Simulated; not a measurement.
Consider an atomisation energy of BrFGeH₂, SMILES [F][GeH2][Br] (unnamed code through its Python package).

Script `tae.py`:
```python
"""Energy to split BrFGeH2 into its atoms."""

from collections import Counter

import dft as az


def single_point(molecule, charge=0, unpaired=0):
    calc = molecule.calculation().basis(gaussian="def2-SVPD").functional("r2SCAN")
    if charge:
        calc = calc.charge(charge)
    if unpaired:
        calc = calc.spin("collinear", total=unpaired)
    return calc.run(threads=1, pin="off").report["free_energy_ev"]


def main() -> None:
    geometry_ang = [
        ("F", [-1.4361, -0.7055, 0.7386]),
        ("Ge", [-0.1077, 0.0893, -0.0558]),
        ("Br", [1.7901, -1.1145, 0.4275]),
        ("H", [0.1254, 1.5571, 0.4553]),
        ("H", [-0.3218, 0.0999, -1.607]),
    ]
    brfgeh2 = az.Crystal.molecule()
    for symbol, xyz in geometry_ang:
        brfgeh2 = brfgeh2.atom(symbol, xyz)

    # unpaired electrons of the ground-state atoms
    unpaired = {"F": 1, "Ge": 2, "Br": 1, "H": 1}
    counts = Counter(site.symbol for site in brfgeh2.cartesian_sites)
    atom_energy = {s: single_point(az.Crystal.molecule().atom(s, (0, 0, 0)), 0, unpaired[s]) for s in counts}
    whole = single_point(brfgeh2, 0, 0)
    for s, e in atom_energy.items():
        print(f"{s:2s} x{counts[s]}  {e:14.5f} eV")
    print(f"BrFGeH2: {whole:.5f} eV")
    split = sum(counts[s] * e for s, e in atom_energy.items()) - whole
    print(f"atomisation energy (no zero-point term): {96.485332 * split:.1f} kJ/mol, {split / sum(counts.values()):.3f} eV an atom")


if __name__ == "__main__":
    main()
```

What does it cost to take this molecule apart into atoms?

1393.8 kJ/mol from the electronic energies, without the zero-point term.

What the script printed:

```console
$ python tae.py
F  x1     -2710.49451 eV
Ge x1    -56508.48411 eV
Br x1    -70036.41153 eV
H  x2       -13.58417 eV
BrFGeH2: -129297.00417 eV
atomisation energy (no zero-point term): 1393.8 kJ/mol, 2.889 eV an atom
```

Total energies depend on the basis set; only differences at equal settings carry meaning. The geometry is a force-field or estimated start, not a minimum of this method, and the basis set is short of its limit. All parts are taken at fixed geometry, without zero-point energy. The spin-orbit lowering of heavy atoms is left out. Timing: 12 s on 1 thread of Arm Neoverse V2, on a shared host, peak memory 0.23 GiB.
